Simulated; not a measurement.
# TaTi5N6: properties of a relaxed candidate, part 2 of 3

The task, for TaTi5N6: compute bands, density of states and charges, tighten the relaxation and compute its phonons.

DFT PBE, scalar-relativistic, plane waves, PAW.

## Step 3: Relaxing to 0.001 eV/Å, on the response runs' mesh and smearing

Input file input.yaml:

```yaml
crystal:
  lattice:
    - [3.0317798, 0.0, 0.0]
    - [0.0, 3.0317798, 0.0]
    - [0.0, 0.0, 12.8123042]
  atoms:
    - { symbol: Ti, position: [0.0, 0.0, 0.0] }
    - { symbol: Ti, position: [0.5, 0.5, 0.165096] }
    - { symbol: Ti, position: [0.0, 0.0, 0.326949] }
    - { symbol: Ti, position: [0.0, 0.0, 0.673051] }
    - { symbol: Ti, position: [0.5, 0.5, 0.834904] }
    - { symbol: Ta, position: [0.5, 0.5, 0.5] }
    - { symbol: "N", position: [0.0, 0.0, 0.164456] }
    - { symbol: "N", position: [0.5, 0.5, 0.330483] }
    - { symbol: "N", position: [0.0, 0.0, 0.5] }
    - { symbol: "N", position: [0.5, 0.5, 0.669517] }
    - { symbol: "N", position: [0.0, 0.0, 0.835544] }
    - { symbol: "N", position: [0.5, 0.5, 0.0] }
basis:
  ecutwfc: 420
kpoints:
  mp_grid: { grid: [12, 12, 4] }
hamiltonian:
  xc: pbe
scf:
  occupations: { method: fermi_dirac, width: 0.15 }
output:
  forces: true
  stress: true
  eigenvalues: true
relax:
  adjacent_minimum: "off"
  f_tol: 0.001
  max_steps: 60
  cell: { stress_tol: 0.01 }
```

On the command line:

```
> dft run input.yaml --threads 4 --pin off --max-ram 8192MiB --backend cpu --events-out ev --progress --plain --runs-dir out
```

What it wrote:

```text
Warning: RAYON_NUM_THREADS=4 ignored (pool sized by the plan → 4); use --threads N
band count auto-derived: 66 (N_el = 103.0; filled up to band 52; 64 by the electrons, moments and atoms)
[... 10 set-up lines as earlier in the session ...]
Crystal: 12 atoms, lattice volume = 117.767 Å³
Basis set: ecut = 420 eV, 2283 PW (Γ), exchange–correlation on 48×48×180 points (8 copies of the dense FFT grid, shifted against one another)
Bands: 66, of which v1, the nominal top of the filled ones, is band 52 counted from 1 (51 counted from 0)
[... 2 set-up lines as earlier in the session ...]
k-points: 84 of 576
[... 10 set-up lines as earlier in the session ...]
SCF iter   1: F=—  HF=-24753.806877 eV  |F-HF|=—  |Δ(HF+E_count)|=         —  Δρ=5.37e-3  dr2=3.40e-1  ethr=1.77e-3  ⟨swp⟩=4.3  Hψ=19967  notcnv=0
preconditioner: auto → Kerker (q_TF=auto, 2.668 Å⁻¹)  [metal: Δε(μ)=0.003 eV  Ē_g=8.694 eV  σ=0.150 eV  W_gap=0.01  n_scr=38 (ndim 8)  ℏωp=25.4 eV  f_vac=0.000  D(μ)=5.21/eV (n_scr^D=38)]
SCF iter   2: F=—  HF=-24753.799359 eV  |F-HF|=—  |Δ(HF+E_count)|=   7.52e-3  Δρ=2.66e-3  dr2=1.35e-1  ethr=3.31e-4  ⟨swp⟩=1.0  Hψ=6384  notcnv=0
SCF iter   3: F=—  HF=-24753.795424 eV  |F-HF|=—  |Δ(HF+E_count)|=   3.93e-3  Δρ=5.49e-4  dr2=6.71e-3  ethr=1.31e-4  ⟨swp⟩=1.1  Hψ=5553  notcnv=0
SCF iter   4: F=—  HF=-24753.795131 eV  |F-HF|=—  |Δ(HF+E_count)|=   2.93e-4  Δρ=2.55e-4  dr2=2.47e-4  ethr=6.51e-6  ⟨swp⟩=1.1  Hψ=5597  notcnv=0
SCF iter   5: F=—  HF=-24753.795107 eV  |F-HF|=—  |Δ(HF+E_count)|=   2.45e-5  Δρ=5.74e-5  dr2=6.15e-6  ethr=2.40e-7  ⟨swp⟩=2.0  Hψ=7026  notcnv=0
SCF iter   6: F=—  HF=-24753.795054 eV  |F-HF|=—  |Δ(HF+E_count)|=   5.28e-5  Δρ=1.97e-5  dr2=1.69e-6  ethr=5.97e-9  ⟨swp⟩=2.1  Hψ=10228  notcnv=0
SCF iter   7: F=-24753.795054 eV  HF=-24753.795054 eV  |F-HF|=3.39e-8  |Δ(HF+E_count)|=   3.95e-8  Δρ=4.98e-6  dr2=5.23e-8  ethr=9.71e-11  ⟨swp⟩=5.2  Hψ=20796  notcnv=0
SCF 1 converged in 7 iterations: F = -24753.795054 eV  dr2 = 5.23e-8
relax step   1: F+E_penalty+E_count = -24753.79505368 eV  Δ(F+E_penalty+E_count) = +0.000e0 eV  max|allowed force component| = 1.864e-2 eV/Å  Δτ_max = 0.0000 Å  P = +0.344 GPa  Ω = 117.767 Å³  (7 SCF iters, dr2 threshold 1.00e-7 eV, accepted)
Crystal: 12 atoms, lattice volume = 117.894 Å³
Basis set: ecut = 420 eV, 2291 PW (Γ), exchange–correlation on 48×48×180 points (8 copies of the dense FFT grid, shifted against one another)
Initial density: handed on by an earlier stage of this run
Initial wavefunctions: those handed on with the density
iter 1 solved again at ethr=2.35e-7 eV; its pass at ethr=3.10e-3 eV (dr2=2.42e-4 eV) is discarded
SCF iter   1: F=—  HF=-24753.794933 eV  |F-HF|=—  |Δ(HF+E_count)|=         —  Δρ=2.48e-4  dr2=2.32e-4  ethr=2.35e-7  ⟨swp⟩=1.6  Hψ=21166  notcnv=0
preconditioner: auto → Kerker (q_TF=auto, 2.668 Å⁻¹)  [metal: Δε(μ)=0.019 eV  Ē_g=8.714 eV  σ=0.150 eV  W_gap=0.03  n_scr=38 (ndim 8)  ℏωp=25.4 eV  f_vac=0.000  D(μ)=5.21/eV (n_scr^D=38)]
SCF iter   2: F=—  HF=-24753.794865 eV  |F-HF|=—  |Δ(HF+E_count)|=   6.86e-5  Δρ=1.00e-4  dr2=8.38e-5  ethr=2.25e-7  ⟨swp⟩=1.1  Hψ=5558  notcnv=0
SCF iter   3: F=—  HF=-24753.794859 eV  |F-HF|=—  |Δ(HF+E_count)|=   5.85e-6  Δρ=2.67e-5  dr2=1.14e-5  ethr=8.13e-8  ⟨swp⟩=1.1  Hψ=5553  notcnv=0
iter 4 did not close the SCF: its close was put off for the readings that it lacked (scf_convergence_deferred on its scf_iter line)
SCF iter   4: F=-24753.794858 eV  HF=-24753.794858 eV  |F-HF|=3.25e-7  |Δ(HF+E_count)|=   7.26e-7  Δρ=1.23e-5  dr2=3.82e-7  ethr=1.11e-8  ⟨swp⟩=1.5  Hψ=5723  notcnv=0
iter 5 did not close the SCF: its close was put off for the readings that it lacked (scf_convergence_deferred on its scf_iter line)
SCF iter   5: F=-24753.794858 eV  HF=-24753.794858 eV  |F-HF|=1.85e-8  |Δ(HF+E_count)|=   4.52e-8  Δρ=4.30e-6  dr2=2.44e-8  ethr=3.71e-10  ⟨swp⟩=2.1  Hψ=7358  notcnv=0
SCF iter   6: F=-24753.794858 eV  HF=-24753.794858 eV  |F-HF|=1.39e-9  |Δ(HF+E_count)|=   4.43e-9  Δρ=9.71e-7  dr2=1.96e-9  ethr=2.37e-11  ⟨swp⟩=1.6  Hψ=14140  notcnv=0
SCF 2 converged in 6 iterations: F = -24753.794858 eV  dr2 = 1.96e-9
relax step   2: F+E_penalty+E_count = -24753.79485818 eV  Δ(F+E_penalty+E_count) = +1.955e-4 eV  max|allowed force component| = 1.212e-2 eV/Å  Δτ_max = 0.0004 Å  P = +0.026 GPa  Ω = 117.894 Å³  energy of the carried Pulay correction = -3.907e-4 eV  (6 SCF iters, dr2 threshold 7.58e-7 eV, accepted)
Crystal: 12 atoms, lattice volume = 117.910 Å³
iter 1 solved again at ethr=2.44e-7 eV; its pass at ethr=3.10e-3 eV (dr2=2.51e-4 eV) is discarded
SCF iter   1: F=—  HF=-24753.794896 eV  |F-HF|=—  |Δ(HF+E_count)|=         —  Δρ=1.42e-4  dr2=2.45e-4  ethr=2.44e-7  ⟨swp⟩=1.0  Hψ=19780  notcnv=0
SCF iter   2: F=—  HF=-24753.794893 eV  |F-HF|=—  |Δ(HF+E_count)|=   2.30e-6  Δρ=7.93e-5  dr2=1.07e-4  ethr=2.38e-7  ⟨swp⟩=1.0  Hψ=5544  notcnv=0
SCF iter   3: F=—  HF=-24753.794885 eV  |F-HF|=—  |Δ(HF+E_count)|=   8.11e-6  Δρ=1.64e-5  dr2=2.35e-6  ethr=1.03e-7  ⟨swp⟩=1.0  Hψ=5552  notcnv=0
SCF iter   4: F=—  HF=-24753.794833 eV  |F-HF|=—  |Δ(HF+E_count)|=   5.21e-5  Δρ=1.32e-5  dr2=1.09e-7  ethr=2.28e-9  ⟨swp⟩=2.1  Hψ=10111  notcnv=0
iter 5 did not close the SCF: its close was put off for the readings that it lacked (scf_convergence_deferred on its scf_iter line)
SCF iter   5: F=-24753.794833 eV  HF=-24753.794833 eV  |F-HF|=1.95e-8  |Δ(HF+E_count)|=   3.12e-8  Δρ=2.40e-6  dr2=2.27e-8  ethr=1.06e-10  ⟨swp⟩=2.2  Hψ=8218  notcnv=0
SCF iter   6: F=-24753.794833 eV  HF=-24753.794833 eV  |F-HF|=8.59e-10  |Δ(HF+E_count)|=   2.23e-9  Δρ=1.02e-6  dr2=1.35e-9  ethr=2.20e-11  ⟨swp⟩=2.8  Hψ=17628  notcnv=0
SCF 3 converged in 6 iterations: F = -24753.794833 eV  dr2 = 1.35e-9
relax step   3: F+E_penalty+E_count = -24753.79483324 eV  Δ(F+E_penalty+E_count) = +2.494e-5 eV  max|allowed force component| = 5.592e-3 eV/Å  Δτ_max = 0.0007 Å  P = -0.013 GPa  Ω = 117.910 Å³  energy of the carried Pulay correction = -4.372e-4 eV  (6 SCF iters, dr2 threshold 3.75e-8 eV, accepted)
Crystal: 12 atoms, lattice volume = 117.904 Å³
iter 1 solved again at ethr=6.01e-7 eV; its pass at ethr=3.10e-3 eV (dr2=6.19e-4 eV) is discarded
SCF iter   1: F=—  HF=-24753.794932 eV  |F-HF|=—  |Δ(HF+E_count)|=         —  Δρ=1.97e-4  dr2=6.07e-4  ethr=6.01e-7  ⟨swp⟩=1.0  Hψ=19806  notcnv=0
preconditioner: auto → Kerker (q_TF=auto, 2.668 Å⁻¹)  [metal: Δε(μ)=0.021 eV  Ē_g=8.715 eV  σ=0.150 eV  W_gap=0.04  n_scr=38 (ndim 8)  ℏωp=25.4 eV  f_vac=0.000  D(μ)=5.21/eV (n_scr^D=38)]
SCF iter   2: F=—  HF=-24753.794924 eV  |F-HF|=—  |Δ(HF+E_count)|=   7.62e-6  Δρ=1.09e-4  dr2=2.61e-4  ethr=5.89e-7  ⟨swp⟩=1.0  Hψ=5544  notcnv=0
SCF iter   3: F=—  HF=-24753.794910 eV  |F-HF|=—  |Δ(HF+E_count)|=   1.38e-5  Δρ=2.41e-5  dr2=5.75e-6  ethr=2.54e-7  ⟨swp⟩=1.0  Hψ=5549  notcnv=0
SCF iter   4: F=—  HF=-24753.794853 eV  |F-HF|=—  |Δ(HF+E_count)|=   5.75e-5  Δρ=1.58e-5  dr2=2.20e-7  ethr=5.58e-9  ⟨swp⟩=2.7  Hψ=10262  notcnv=0
SCF iter   5: F=—  HF=-24753.794853 eV  |F-HF|=—  |Δ(HF+E_count)|=   6.40e-9  Δρ=3.40e-6  dr2=2.77e-8  ethr=2.14e-10  ⟨swp⟩=2.2  Hψ=8300  notcnv=0
SCF iter   6: F=—  HF=-24753.794853 eV  |F-HF|=—  |Δ(HF+E_count)|=   2.63e-9  Δρ=1.12e-6  dr2=2.27e-9  ethr=2.69e-11  ⟨swp⟩=2.2  Hψ=7578  notcnv=0
SCF iter   7: F=-24753.794853 eV  HF=-24753.794853 eV  |F-HF|=4.37e-11  |Δ(HF+E_count)|=  2.51e-10  Δρ=2.57e-7  dr2=1.02e-10  ethr=1.90e-12  ⟨swp⟩=4.2  Hψ=15073  notcnv=0
SCF 4 converged in 7 iterations: F = -24753.794853 eV  dr2 = 1.02e-10
relax step   4: F+E_penalty+E_count = -24753.79485297 eV  Δ(F+E_penalty+E_count) = -1.973e-5 eV  max|allowed force component| = 2.253e-3 eV/Å  Δτ_max = 0.0008 Å  P = -0.003 GPa  Ω = 117.904 Å³  energy of the carried Pulay correction = -4.205e-4 eV  (7 SCF iters, dr2 threshold 1.95e-9 eV, accepted)
Crystal: 12 atoms, lattice volume = 117.903 Å³
iter 1 solved again at ethr=6.41e-8 eV; its pass at ethr=3.10e-3 eV (dr2=6.60e-5 eV) is discarded
SCF iter   1: F=—  HF=-24753.794914 eV  |F-HF|=—  |Δ(HF+E_count)|=         —  Δρ=6.52e-5  dr2=6.49e-5  ethr=6.41e-8  ⟨swp⟩=1.0  Hψ=19816  notcnv=0
SCF iter   2: F=—  HF=-24753.794858 eV  |F-HF|=—  |Δ(HF+E_count)|=   5.59e-5  Δρ=3.77e-5  dr2=3.04e-5  ethr=6.30e-8  ⟨swp⟩=1.0  Hψ=5548  notcnv=0
SCF iter   3: F=—  HF=-24753.794858 eV  |F-HF|=—  |Δ(HF+E_count)|=   2.06e-8  Δρ=1.18e-5  dr2=3.28e-7  ethr=2.95e-8  ⟨swp⟩=1.0  Hψ=5549  notcnv=0
SCF iter   4: F=—  HF=-24753.794856 eV  |F-HF|=—  |Δ(HF+E_count)|=   2.04e-6  Δρ=4.08e-6  dr2=1.03e-7  ethr=3.18e-10  ⟨swp⟩=2.0  Hψ=6432  notcnv=0
SCF iter   5: F=—  HF=-24753.794856 eV  |F-HF|=—  |Δ(HF+E_count)|=   8.06e-9  Δρ=1.10e-6  dr2=2.25e-9  ethr=9.98e-11  ⟨swp⟩=1.8  Hψ=5939  notcnv=0
SCF iter   6: F=-24753.794856 eV  HF=-24753.794856 eV  |F-HF|=2.04e-10  |Δ(HF+E_count)|=  3.64e-10  Δρ=3.53e-7  dr2=2.96e-10  ethr=1.00e-12  ⟨swp⟩=4.8  Hψ=17511  notcnv=0
SCF 5 converged in 6 iterations: F = -24753.794856 eV  dr2 = 2.96e-10
relax step   5: F+E_penalty+E_count = -24753.79485627 eV  Δ(F+E_penalty+E_count) = -3.296e-6 eV  max|allowed force component| = 1.442e-4 eV/Å  Δτ_max = 0.0002 Å  P = -0.000 GPa  Ω = 117.903 Å³  energy of the carried Pulay correction = -4.182e-4 eV  (6 SCF iters, dr2 threshold 5.37e-10 eV, accepted)
Initial wavefunctions: pseudopotential atomic-orbital guess (no wavefunctions were taken with the density)
iter 1 solved again at ethr=9.45e-8 eV; its pass at ethr=3.10e-3 eV (dr2=9.74e-5 eV) is discarded
SCF iter   1: F=—  HF=-24753.795258 eV  |F-HF|=—  |Δ(HF+E_count)|=         —  Δρ=1.82e-5  dr2=7.88e-8  ethr=9.45e-8  ⟨swp⟩=4.0  Hψ=34612  notcnv=0
SCF iter   2: F=—  HF=-24753.795203 eV  |F-HF|=—  |Δ(HF+E_count)|=   5.53e-5  Δρ=8.57e-6  dr2=1.32e-8  ethr=7.65e-11  ⟨swp⟩=3.5  Hψ=12736  notcnv=0
SCF iter   3: F=—  HF=-24753.795203 eV  |F-HF|=—  |Δ(HF+E_count)|=   9.75e-8  Δρ=5.56e-6  dr2=6.43e-9  ethr=1.29e-11  ⟨swp⟩=1.1  Hψ=5606  notcnv=0
SCF iter   4: F=—  HF=-24753.795203 eV  |F-HF|=—  |Δ(HF+E_count)|=   6.72e-8  Δρ=5.87e-7  dr2=3.85e-10  ethr=6.24e-12  ⟨swp⟩=2.4  Hψ=8075  notcnv=0
SCF iter   5: F=—  HF=-24753.795203 eV  |F-HF|=—  |Δ(HF+E_count)|=  1.89e-10  Δρ=2.80e-7  dr2=1.02e-10  ethr=1.00e-12  ⟨swp⟩=1.0  Hψ=5546  notcnv=0
SCF iter   6: F=—  HF=-24753.795203 eV  |F-HF|=—  |Δ(HF+E_count)|=  2.55e-11  Δρ=1.11e-7  dr2=1.12e-11  ethr=1.00e-12  ⟨swp⟩=1.0  Hψ=5544  notcnv=0
iter 7 did not close the SCF: its close was put off for the readings that it lacked (scf_convergence_deferred on its scf_iter line)
SCF iter   7: F=-24753.795203 eV  HF=-24753.795203 eV  |F-HF|=0.00e0  |Δ(HF+E_count)|=  3.64e-12  Δρ=4.05e-8  dr2=1.48e-12  ethr=1.00e-12  ⟨swp⟩=1.0  Hψ=5544  notcnv=0
iter 8 did not close the SCF: its close was put off for the readings that it lacked (scf_convergence_deferred on its scf_iter line)
SCF iter   8: F=-24753.795203 eV  HF=-24753.795203 eV  |F-HF|=3.64e-12  |Δ(HF+E_count)|=  7.28e-12  Δρ=3.17e-9  dr2=7.13e-15  ethr=1.00e-12  ⟨swp⟩=1.0  Hψ=5544  notcnv=0
iter 9 did not close the SCF: its close was put off for the readings that it lacked (scf_convergence_deferred on its scf_iter line)
SCF iter   9: F=-24753.795203 eV  HF=-24753.795203 eV  |F-HF|=0.00e0  |Δ(HF+E_count)|=    0.00e0  Δρ=1.57e-9  dr2=3.34e-15  ethr=1.00e-12  ⟨swp⟩=1.0  Hψ=5544  notcnv=0
iter 10 did not close the SCF: its close was put off for the readings that it lacked (scf_convergence_deferred on its scf_iter line)
SCF iter  10: F=-24753.795203 eV  HF=-24753.795203 eV  |F-HF|=7.28e-12  |Δ(HF+E_count)|=  7.28e-12  Δρ=3.63e-10  dr2=1.49e-16  ethr=1.00e-12  ⟨swp⟩=1.0  Hψ=5544  notcnv=0
SCF iter  11: F=-24753.795203 eV  HF=-24753.795203 eV  |F-HF|=7.28e-12  |Δ(HF+E_count)|=  1.46e-11  Δρ=1.06e-10  dr2=1.76e-17  ethr=1.00e-12  ⟨swp⟩=2.0  Hψ=12361  notcnv=0
SCF 6 converged in 11 iterations: F = -24753.795203 eV  dr2 = 1.76e-17
relax step   6: F+E_penalty+E_count = -24753.79520296 eV  Δ(F+E_penalty+E_count) = -3.467e-4 eV  max|allowed force component| = 1.242e-4 eV/Å  Δτ_max = 0.0000 Å  P = +0.005 GPa  Ω = 117.903 Å³  stress off target by 8.33e-3 GPa  SCF on the basis re-selected at this cell (its energy is not comparable with the rows above)  (11 SCF iters)
basis re-selected at this cell: Δ(F+E_penalty+E_count) = -3.467e-4 eV, ΔP = +0.005 GPa vs the last step (what re-selecting the basis moved, of the pressure what is left beyond the Pulay correction that the steps carried, after the strain that the cell walked since its last selection, with what the two solves' SCF thresholds leave and, on support functions, any second-order correction that the steps lacked; it is no measure of the basis error at this ecutwfc). This SCF's stress stands 8.33e-3 GPa from its target on what of the cell is left free (relax.cell.stress_tol is 1.00e-2 GPa) and its largest allowed force component is 1.24e-4 eV/Å (relax.f_tol is 1.00e-3 eV/Å): within both
SCF converged after 11 iterations
Free energy (F): -24753.795203 eV
Harris-Foulkes:  -24753.795203 eV  (|F-HF|=7.28e-12)
Internal energy: -24753.405797 eV  (E = F + TS)
E sigma→0 (E₀):  -24753.600500 eV
Entropy (-TS):   -0.389406 eV (-32.450 meV/atom)
Fermi energy:    17.767919 eV
--- Per-component energies (eV) ---
  E_band       = -519.260765
  E_kinetic    = 2531.111490
  E_local      = -4578.745029  (includes V_loc(G=0)·N_el)
  E_nonlocal   = 317.986214
  E_hartree    = 1787.985510
  E_xc         = -1078.348091
  E_vxc        = -1288.816586  (∫ρ·V_xc dr)
  E_paw        = -14395.001560  (= ΣΔE_a)
  E_vpaw       = -1076.769053  (= ΣTr[D̂ρ^β])
  E_aug_tail   = 0.001180  (compensation charges beyond the density's cutoff)
  E_ewald      = -9338.395512
  E_smearing   = -0.389406  (= −TS)
  E_closure    = -0.000000  (closes the sum)
  Σ components = -24753.795203   (vs F -24753.795203, Δ=0.00e0)
--- Forces (eV/Å), atoms counted from 1 ---
  atom   1  Ti    -0.00000000    -0.00000000     0.00000000
  atom   2  Ti     0.00000000     0.00000000    -0.00005794
  atom   3  Ti     0.00000000     0.00000000    -0.00003081
  atom   4  Ti     0.00000000     0.00000000     0.00003081
  atom   5  Ti     0.00000000     0.00000000     0.00005794
  atom   6  Ta    -0.00000000    -0.00000000     0.00000000
  atom   7  N      0.00000000     0.00000000     0.00004708
  atom   8  N      0.00000000     0.00000000    -0.00012425
  atom   9  N      0.00000000     0.00000000     0.00000000
  atom  10  N      0.00000000     0.00000000     0.00012425
  atom  11  N      0.00000000     0.00000000    -0.00004708
  atom  12  N      0.00000000     0.00000000     0.00000000
  max |Σ_I F_I| component: 1.36e-20 eV/Å
--- Stress (GPa, compression-positive) ---
        0.003592       0.000000       0.000000
        0.000000       0.003592       0.000000
        0.000000       0.000000       0.008330
  P = ⅓ Tr σ = 0.0052 GPa (0.052 kbar)
--- Band table (eV; the first three rows and the last of 84) ---
  k-point 0: bands = ["-51.5305", "-40.0720", "-40.0456", "-40.0230", "-39.9766", "-39.9597", "-18.1887", "-17.9375", "-17.9375", "-16.5556", "-16.4856", "-16.3530", "-16.2722", "-16.2722", "-16.2386", "-16.2386", "-16.2193", "-16.1899", "-16.1899", "-16.1252", "-16.1252", "-16.1100", "-16.0909", "-16.0909", "-0.1622", "0.9343", "1.2655", "1.5348", "2.0287", "2.1528", "10.9928", "11.0209", "11.9106", "12.3858", "12.6422", "13.4260", "13.7108", "13.7108", "14.1447", "14.1447", "14.4458", "14.4458", "14.5559", "14.5559", "14.5775", "14.5775", "14.9529", "15.1860", "15.4023", "15.4504", "15.4504", "16.0774", "16.4778", "16.9847", "16.9847", "17.1306", "18.2842", "18.3108", "18.5028", "18.5260", "18.5260", "18.6150", "18.8384", "18.8384", "19.0977", "19.2142"]
  k-point 1: bands = ["-51.5305", "-40.0720", "-40.0455", "-40.0231", "-39.9766", "-39.9597", "-18.1887", "-17.9375", "-17.9375", "-16.5587", "-16.4768", "-16.3644", "-16.2726", "-16.2726", "-16.2376", "-16.2376", "-16.2103", "-16.1910", "-16.1910", "-16.1244", "-16.1244", "-16.1133", "-16.0912", "-16.0912", "-0.1580", "0.9143", "1.2350", "1.6231", "1.9798", "2.1600", "10.9915", "11.1089", "11.8558", "11.9286", "13.3066", "13.4265", "13.7111", "13.7111", "14.1435", "14.1435", "14.4302", "14.4302", "14.4588", "14.4588", "14.7617", "14.7617", "14.8989", "15.0104", "15.2967", "15.3298", "15.3298", "15.9294", "16.6079", "17.0910", "17.1691", "17.1691", "18.1191", "18.1191", "18.3015", "18.4353", "18.6413", "18.6985", "19.0128", "19.1980", "19.1980", "19.2739"]
  k-point 2: bands = ["-51.5305", "-40.0721", "-40.0455", "-40.0231", "-39.9766", "-39.9597", "-18.1887", "-17.9375", "-17.9375", "-16.5614", "-16.4672", "-16.3763", "-16.2729", "-16.2729", "-16.2365", "-16.2365", "-16.2015", "-16.1921", "-16.1921", "-16.1237", "-16.1237", "-16.1171", "-16.0915", "-16.0915", "-0.1537", "0.8943", "1.2158", "1.7253", "1.9079", "2.1648", "11.0619", "11.1314", "11.7202", "11.7860", "13.4270", "13.7113", "13.7113", "14.1083", "14.1418", "14.1418", "14.2634", "14.3980", "14.3980", "14.4496", "14.4496", "14.8630", "14.9354", "14.9354", "15.1551", "15.1551", "15.4204", "15.7809", "16.7240", "17.0351", "17.5595", "17.5595", "17.6411", "17.6411", "18.3417", "18.3671", "18.7852", "18.9247", "19.1397", "19.3128", "19.4613", "19.4990"]
  k-point 83: bands = ["-51.4775", "-39.9768", "-39.9609", "-39.9608", "-39.9484", "-39.9483", "-18.4054", "-18.4054", "-18.0560", "-16.5663", "-16.5663", "-16.5088", "-16.5088", "-16.4350", "-16.4350", "-16.3320", "-16.3320", "-16.3152", "-16.3003", "-16.2984", "-16.2799", "-16.2799", "-16.2775", "-16.2671", "0.6954", "1.8796", "2.1733", "2.2334", "2.4907", "2.5340", "11.6804", "11.6804", "11.7003", "11.7003", "11.8667", "12.0283", "12.0283", "12.0543", "12.1879", "12.1879", "13.2129", "13.2129", "13.3629", "13.3629", "13.3638", "13.6883", "13.7257", "13.8614", "15.6467", "15.6467", "15.7178", "15.7178", "18.5757", "18.5757", "18.5985", "18.5985", "19.7511", "19.8208", "19.9658", "20.0272", "20.0286", "20.0370", "20.0370", "20.0522", "20.0635", "20.0655"]
--- Relaxed structure (5 steps of the walk, 5 accepted, 1 SCFs on fresh bases) ---
  F+E_penalty+E_count = -24753.79520296 eV   max|allowed force component| = 1.242e-4 eV/Å   (the final SCF, on the basis selected at the relaxed cell)
  cell:  # Å, volume = 117.9035 Å³
    - [3.0323540870513863, 4.653260059022316e-37, 0.0]
    - [4.653260059022316e-37, 3.0323540870513863, 0.0]
    - [0.0, 0.0, 12.822323833910492]
  atoms:
    - { symbol: Ti, position: [-9.046897640516872e-37, 1.324724297361399e-38, 7.712938201467438e-23] }
    - { symbol: Ti, position: [0.5, 0.5, 0.1651080282896996] }
    - { symbol: Ti, position: [4.523448820258436e-37, -2.261724410129218e-39, 0.32707767007596894] }
    - { symbol: Ti, position: [4.523448820258436e-37, -2.261724410129218e-39, 0.672922329924031] }
    - { symbol: Ti, position: [0.5, 0.5, 0.8348919717103004] }
    - { symbol: Ta, position: [0.5, 0.5, 0.5] }
    - { symbol: N, position: [-2.0678623178324274e-38, -1.8836933301504773e-37, 0.16449139619267064] }
    - { symbol: N, position: [0.5, 0.5, 0.3304850416236778] }
    - { symbol: N, position: [7.082428438576065e-37, -1.263334634800749e-37, 0.5] }
    - { symbol: N, position: [0.5, 0.5, 0.6695149583763224] }
    - { symbol: N, position: [2.5848278972905346e-38, 5.977414512484361e-38, 0.8355086038073292] }
    - { symbol: N, position: [0.5, 0.5, 7.712938201467438e-23] }
```

Wall time 69 s (4 threads of Intel Xeon Platinum 8259CL at 2.50GHz (Skylake/Cascade Lake), shared host); peak memory 0.94 GiB.

Relaxation path:

```
step  E - E(step 1) (eV/cell)  largest force component (eV/Å)  pressure (GPa)  volume (Å³)
   1                   0.0000                          0.0186            0.34       117.77
   2                   0.0002                          0.0121            0.03       117.89
   3                   0.0002                          0.0056           -0.01       117.91
   4                   0.0002                          0.0023            0.00       117.90
   5                   0.0002                          0.0001            0.00       117.90
   6                  -0.0001                          0.0001            0.01       117.90
```

Step 1 is the start. Step 6 repeats the geometry before it on a plane-wave basis chosen anew for that cell, so its energy need not be comparable with the rows above.

|  | before | after | change |
| --- | --- | --- | --- |
| a (Å) | 3.032 | 3.032 | 0.0 % |
| b (Å) | 3.032 | 3.032 | 0.0 % |
| c (Å) | 12.812 | 12.822 | +0.1 % |
| volume (Å³/atom) | 9.81 | 9.83 | +0.1 % |
| shortest distance (Å) | 2.082 | 2.085 | +0.1 % |
| space group (0.01 Å) | P4/mmm | P4/mmm | same |

The run keeps the 16 symmetry operations of the start, so it could not have lowered the symmetry.

[end of part 2 of 3]
